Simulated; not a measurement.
# AuI3: a trial structure relaxed, part 2 of 3

Aim: relax AuI3 from this start, Cu3Au (L1_2) type (Pm-3m, No. 221), and see where it ends.

DFT PBE, scalar-relativistic, plane waves, PAW. The steps go on from the part before.

### 4 Relaxation repeated from the new cell

input.yaml

```yaml
crystal:
  lattice:
    - [5.0589467737, 0.0, 0.0]
    - [0.0, 5.0589467737, 0.0]
    - [0.0, 0.0, 5.0589467737]
  atoms:
    - { symbol: Au, position: [0.0, 0.0, 0.0] }
    - { symbol: I, position: [0.0, 0.5, 0.5] }
    - { symbol: I, position: [0.5, 0.0, 0.5] }
    - { symbol: I, position: [0.5, 0.5, 0.0] }
basis:
  ecutwfc: 420
kpoints:
  mp_grid: { grid: [10, 10, 10] }
hamiltonian:
  xc: pbe
scf:
  occupations: { method: gaussian, width: 0.1 }
output:
  forces: true
  stress: true
  eigenvalues: true
relax:
  adjacent_minimum: "off"
  f_tol: 0.01
  max_steps: 80
  cell: { stress_tol: 0.05 }
```

On the command line:

```bash
$ dft run input.yaml --threads 1 --pin off --max-ram 2560MiB --backend cpu --events-out ev --progress --plain --runs-dir out
```

The log of the run (excerpt; [...] marks lines left out):

```text
Warning: RAYON_NUM_THREADS=1 ignored (pool sized by the plan → 1); use --threads N
[...]
Pseudopotentials: kind: paw
Pseudopotential: Au, paw, valence charge 19, recommended cutoff 420 eV (normal), Au.paw
Pseudopotential: I, paw, valence charge 17, recommended cutoff 420 eV (normal), I.paw
Functional definition: PBE
[...]
Crystal: 4 atoms, lattice volume = 129.473 Å³
[...]
--- Relaxed structure (1 steps of the walk, 1 accepted, 1 SCFs on fresh bases) ---
  F+E_penalty+E_count = -35685.08183872 eV   max|allowed force component| = 2.633e-29 eV/Å   (the final SCF, on the basis selected at the relaxed cell)
  cell:  # Å, volume = 129.4733 Å³
    - [5.0589467737, 0.0, 0.0]
    - [0.0, 5.0589467737, 0.0]
    - [0.0, 0.0, 5.0589467737]
  atoms:
    - { symbol: Au, position: [0.0, 0.0, 0.0] }
    - { symbol: I, position: [0.0, 0.5, 0.5] }
    - { symbol: I, position: [0.5, 0.0, 0.5] }
    - { symbol: I, position: [0.5, 0.5, 0.0] }
```

Wall time 12 s (1 thread of AMD EPYC 9B45 (Zen 5), shared host); peak memory 0.57 GiB.

Relaxation path:

```csv
step,energy from step 1 (eV/cell),largest force component (eV/Å),pressure (GPa),volume (Å³)
1,0.0000,0.0000,-0.03,129.47
2,0.0000,0.0000,-0.03,129.47
```

Step 1 is the start. Step 2 repeats the geometry before it on a plane-wave basis chosen anew for that cell, so its energy need not be comparable with the rows above.

|  | before | after | change |
| --- | --- | --- | --- |
| a (Å) | 5.059 | 5.059 | 0.0 % |
| b (Å) | 5.059 | 5.059 | 0.0 % |
| c (Å) | 5.059 | 5.059 | 0.0 % |
| volume (Å³/atom) | 32.37 | 32.37 | 0.0 % |
| shortest distance (Å) | 3.577 | 3.577 | 0.0 % |
| space group (0.01 Å) | Pm-3m | Pm-3m | same |

The run keeps the 48 symmetry operations of the start, so it could not have lowered the symmetry.

### 5 Variant: basis.precision f64, hubbard.sites [{species: Au, l: d, u_eff: 3.0}], hubbard.double_counting amf, eigensolver.kind davidson

input.yaml, as its differences from that of step 4:

```diff
@@ -12,2 +12,3 @@
   ecutwfc: 420
+  precision: f64
 kpoints:
@@ -16,8 +17,10 @@
   xc: pbe
+  hubbard: { sites: [{ species: Au, l: d, u_eff: 3.0 }], double_counting: amf }
 scf:
   occupations: { method: gaussian, width: 0.1 }
+  eigensolver: { kind: davidson }
 output:
   forces: true
+  eigenvalues: true
   stress: true
-  eigenvalues: true
 relax:
```

On the command line:

```bash
$ dft run input.yaml --threads 1 --pin off --max-ram 2560MiB --backend cpu --events-out ev --progress --plain --runs-dir out
```

The log of the run (excerpt; [...] marks lines left out):

```text
Warning: RAYON_NUM_THREADS=1 ignored (pool sized by the plan → 1); use --threads N
Au: projections on atomic orbitals take those of the free atom [Kr 4d10 4f14] 5s2 5p6 5d10 6s1, of charge +0.00 (hamiltonian.pseudopotentials.projection_atoms); the dataset's partial waves leave at most 9.9e-5 of an orbital's norm unspanned inside its sphere
[...]
--- Relaxed structure (1 steps of the walk, 1 accepted, 1 SCFs on fresh bases) ---
  F+E_penalty+E_count = -35685.08184109 eV   max|allowed force component| = 3.139e-29 eV/Å   (the final SCF, on the basis selected at the relaxed cell)
  cell:  # Å, volume = 129.4733 Å³
    - [5.0589467737, 0.0, 0.0]
    - [0.0, 5.0589467737, 0.0]
    - [0.0, 0.0, 5.0589467737]
  atoms:
    - { symbol: Au, position: [0.0, 0.0, 0.0] }
    - { symbol: I, position: [0.0, 0.5, 0.5] }
    - { symbol: I, position: [0.5, 0.0, 0.5] }
    - { symbol: I, position: [0.5, 0.5, 0.0] }
```

Run time: 19 s. Hardware: 1 thread of AMD EPYC 9B45 (Zen 5), shared host; peak memory 0.7 GiB.

```csv
run,ending,energy change,pressure (GPa),gap (eV),force (eV/Å),cycles,time
step 4,converged,0,0.0,0.00,0.00,-,12 s
variant,converged,0.0 meV/atom (U changed: no physical gain or loss),0.0,0.00,0.00,-,19 s
```

Changing the arithmetic precision, Hubbard U and solver leaves the energy as it was (0.0 meV/atom). Cost: 19 s against 12 s.

### 6 Stability test: the unmoved cell on a coarse mesh

input.yaml

```yaml
crystal:
  lattice:
    - [0.0, 5.0589467737, 0.0]
    - [0.0, 0.0, 5.0589467737]
    - [10.1178935474, 0.0, 0.0]
  atoms:
    - { symbol: Au, position: [0.0, 0.0, 0.0] }
    - { symbol: Au, position: [0.0, 0.0, 0.5] }
    - { symbol: I, position: [0.5, 0.5, 0.0] }
    - { symbol: I, position: [0.5, 0.5, 0.5] }
    - { symbol: I, position: [0.0, 0.5, 0.25] }
    - { symbol: I, position: [0.0, 0.5, 0.75] }
    - { symbol: I, position: [0.5, 0.0, 0.25] }
    - { symbol: I, position: [0.5, 0.0, 0.75] }
basis:
  ecutwfc: 420
kpoints:
  mp_grid: { grid: [6, 6, 4] }
hamiltonian:
  xc: pbe
scf:
  occupations: { method: gaussian, width: 0.1 }
output:
  forces: true
  stress: true
  eigenvalues: true
```

On the command line:

```bash
$ dft run input.yaml --threads 1 --pin off --max-ram 2560MiB --backend cpu --events-out ev --progress --plain --runs-dir out
```

The log of the run (excerpt; [...] marks lines left out):

```text
[...]
SCF converged after 7 iterations
Free energy (F): -71370.176133 eV
[...]
E sigma→0 (E₀):  -71370.134894 eV
Entropy (-TS):   -0.082479 eV (-10.310 meV/atom)
Fermi energy:    8.506518 eV
[...]
--- Forces (eV/Å), atoms counted from 1 ---
  atom   1  Au     0.00000000    -0.00000000     0.00000000
  atom   2  Au    -0.00000000    -0.00000000     0.00000000
  atom   3  I     -0.00000000    -0.00000000     0.00000000
[...]
  atom   5  I      0.00000000     0.00000000     0.00000000
  atom   6  I      0.00000000     0.00000000     0.00000000
  atom   7  I      0.00000000     0.00000000     0.00000000
  atom   8  I      0.00000000     0.00000000     0.00000000
[...]
--- Stress (GPa, compression-positive) ---
        0.029866       0.000000       0.000000
        0.000000      -0.115908       0.000000
        0.000000       0.000000      -0.115908
  P = ⅓ Tr σ = -0.0673 GPa (-0.673 kbar)
--- Band table (eV; the first three rows and the last of 30) ---
[...]
```

It took 9.9 s on 1 thread of AMD EPYC 9B45 (Zen 5), shared host; peak memory 0.8 GiB.

The cell is 2 times the relaxed one, so that distortions of longer period can show.

(Part 2 of 3 ends here.)
